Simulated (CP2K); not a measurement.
**C2H5F2Si (SMILES CC[Si](F)F): a first try and a second**

Wanted: a single-point energy of C2H5F2Si, PM3.

The calculation is run with CP2K 2026.2.

## (1) The structure to begin with

C2H5F2Si has 10 atoms, charge 0, and is taken as a doublet. SMILES: `CC[Si](F)F`. The shape comes from GFN2-xTB, which is rough for such elements, and wasn't checked as a minimum.

Bond lengths: C1–C2 1.523 Å, C2–Si3 1.901 Å, Si3–F4 1.616 Å, Si3–F5 1.617 Å, C1–H6 1.087 Å, C1–H7 1.087 Å, C1–H8 1.089 Å, C2–H9 1.090 Å, C2–H10 1.095 Å. Some angles: C1–C2–Si3 113.8°, C2–Si3–F4 108.9°, C2–Si3–F5 108.6°, F4–Si3–F5 98.1°, C1–C2–H9 109.8°, C1–C2–H10 109.4°, Si3–C2–H9 110.0°, Si3–C2–H10 106.6°, C2–C1–H6 111.0°, C2–C1–H7 110.8°.

## (2) First attempt

Input file molecule.inp:

```
&global
  project_name molecule
  run_type ENERGY
  print_level MEDIUM
&end global
&force_eval
  method QS
  &dft
    multiplicity 2
    lsd T
    &qs
      method PM3
      eps_default 1.0E-10
      &se
        &coulomb
          cutoff [angstrom] 50
          rc_range [angstrom] 0
        &end coulomb
        &exchange
          cutoff [angstrom] 50
          rc_range [angstrom] 0
        &end exchange
      &end se
    &end qs
    &poisson
      periodic NONE
      poisson_solver ANALYTIC
    &end poisson
    &scf
      scf_guess ATOMIC
      eps_scf 1.0E-06
      max_scf 5
      added_mos 8
      ignore_convergence_failure T
      &diagonalization
        algorithm STANDARD
      &end diagonalization
      &mixing
        method DIRECT_P_MIXING
        alpha 0.4
      &end mixing
    &end scf
    &print
      &moments
        periodic F
        reference COM
        max_moment 1
      &end moments
      &mo ON
        energies T
        occupation_numbers T
        ndigits 6
        &each
          qs_scf 0
        &end each
        add_last NUMERIC
      &end mo
      &hirshfeld OFF
      &end hirshfeld
    &end print
  &end dft
  &subsys
    ! vacuum box
    &cell
      abc 13.8 13.5 13.6
      periodic NONE
    &end cell
    &coord
      UNIT bohr
      C     -1.8142694     0.6118177     1.6106703
      C      0.2949674     1.0155955    -0.3057388
      Si     1.0079610    -1.8783878    -2.3097367
      F      2.1287387    -4.0767629    -0.5112276
      F      3.5317847    -1.3315010    -3.9441986
      H     -3.6005708     0.2329843     0.6685095
      H     -1.3866621    -0.9740593     2.8449071
      H     -2.0432475     2.2918598     2.7759321
      H     -0.1632345     2.6164392    -1.5183571
      H      2.0445325     1.4920144     0.6892587
    &end coord
    &topology
      &center_coordinates
      &end center_coordinates
    &end topology
  &end subsys
&end force_eval
```

Started as:

```sh
$ OMP_NUM_THREADS=1 cp2k.psmp molecule.inp > molecule.out
```

The log of the run:

```text
CP2K| version string:                                       CP2K version 2026.2
 CP2K| Input file name                                              molecule.inp

[... 174 lines left out ...]
  Step     Update method      Time    Convergence         Total energy    Change
[... 17 lines left out ...]
  Heat of formation [kcal/mol]:                               426.50203006708199
[... 1 line left out ...]
 *** WARNING in qs_scf.F:700 :: SCF run NOT converged ***
[... 35 lines left out ...]
 SE_DIPOLE| Dipole type                                             non-periodic
[... 1 line left out ...]
 SE_DIPOLE| Moment [Debye]          1.55464587      -0.95855491      -0.14150748
[... 32 lines left out ...]
 dbcsr_finalize                     189  9.9    0.000    0.000    0.002    0.002
[... 2 lines left out ...]
 -------------------------------------------------------------------------------
```

Run time: 0.28 s. Hardware: 1 thread of Arm Neoverse V1, shared host.

## (3) What went wrong

The run stopped without converging.

The fault: few scf steps. The sound run differs in this: SCF iteration cap 150 in place of 5.

## (4) Try two

Input file run.inp:

```
&GLOBAL
   PROJECT run
   RUN_TYPE ENERGY
   PRINT_LEVEL MEDIUM
&END GLOBAL

&FORCE_EVAL
   METHOD QS
   &DFT
      MULTIPLICITY 2
      SPIN_POLARIZED T
      ! Quickstep
      &QS
         METHOD PM3
         EPS_DEFAULT 1.0E-10
         &SE
            &COULOMB
               CUTOFF [angstrom] 50
               RC_RANGE [angstrom] 0
            &END COULOMB
            &EXCHANGE
               CUTOFF [angstrom] 50
               RC_RANGE [angstrom] 0
            &END EXCHANGE
         &END SE
      &END QS
      ! no periodic images
      &POISSON
         PERIODIC NONE
         POISSON_SOLVER ANALYTIC
      &END POISSON
      ! SCF settings
      &SCF
         SCF_GUESS ATOMIC
         EPS_SCF 1.0E-06
         MAX_SCF 150
         ADDED_MOS 8
         &DIAGONALIZATION
            ALGORITHM STANDARD
         &END DIAGONALIZATION
         &MIXING
            METHOD DIRECT_P_MIXING
            ALPHA 0.4
         &END MIXING
      &END SCF
      ! extra output
      &PRINT
         &MOMENTS
            PERIODIC F
            REFERENCE COM
            MAX_MOMENT 1
         &END MOMENTS
         &MO ON
            ENERGIES T
            OCCUPATION_NUMBERS T
            NDIGITS 6
            &EACH
               QS_SCF 0
            &END EACH
            ADD_LAST NUMERIC
         &END MO
         &HIRSHFELD OFF
         &END HIRSHFELD
      &END PRINT
   &END DFT
   ! structure
   &SUBSYS
      ! box in angstrom
      &CELL
         ABC 13.8 13.5 13.6
         PERIODIC NONE
      &END CELL
      &COORD
         UNIT bohr
         C     -1.8142694     0.6118177     1.6106703
         C      0.2949674     1.0155955    -0.3057388
         Si     1.0079610    -1.8783878    -2.3097367
         F      2.1287387    -4.0767629    -0.5112276
         F      3.5317847    -1.3315010    -3.9441986
         H     -3.6005708     0.2329843     0.6685095
         H     -1.3866621    -0.9740593     2.8449071
         H     -2.0432475     2.2918598     2.7759321
         H     -0.1632345     2.6164392    -1.5183571
         H      2.0445325     1.4920144     0.6892587
      &END COORD
      &TOPOLOGY
         &CENTER_COORDINATES
         &END CENTER_COORDINATES
      &END TOPOLOGY
   &END SUBSYS
&END FORCE_EVAL
```

Started as:

```sh
$ OMP_NUM_THREADS=1 cp2k.psmp -i run.inp -o run.out
```

The log of the run:

```text
CP2K| version string:                                       CP2K version 2026.2
 CP2K| Input file name                                                   run.inp

[... 174 lines left out ...]
  Step     Update method      Time    Convergence         Total energy    Change
[... 30 lines left out ...]
  Total energy [eV]:                                        -1270.77270105322918
[... 38 lines left out ...]
 SE_DIPOLE| Dipole type                                             non-periodic
[... 1 line left out ...]
 SE_DIPOLE| Moment [Debye]          1.65306693      -0.99873779      -0.12753523
[... 31 lines left out ...]
 dbcsr_finalize                     733 10.2    0.002    0.002    0.006    0.006
[... 3 lines left out ...]
 -------------------------------------------------------------------------------
```

Wall time 0.32 s (1 thread of Arm Neoverse V1, shared host).

## (5) What came out

Level: PM3.

```
                          quantity            value
                      total energy     -46.70004 Eh
                     dipole moment           1.94 D
HOMO energy (highest over α and β)         -8.21 eV
 LUMO energy (lowest over α and β)         -1.91 eV
                 heat of formation  -176.8 kcal/mol
```
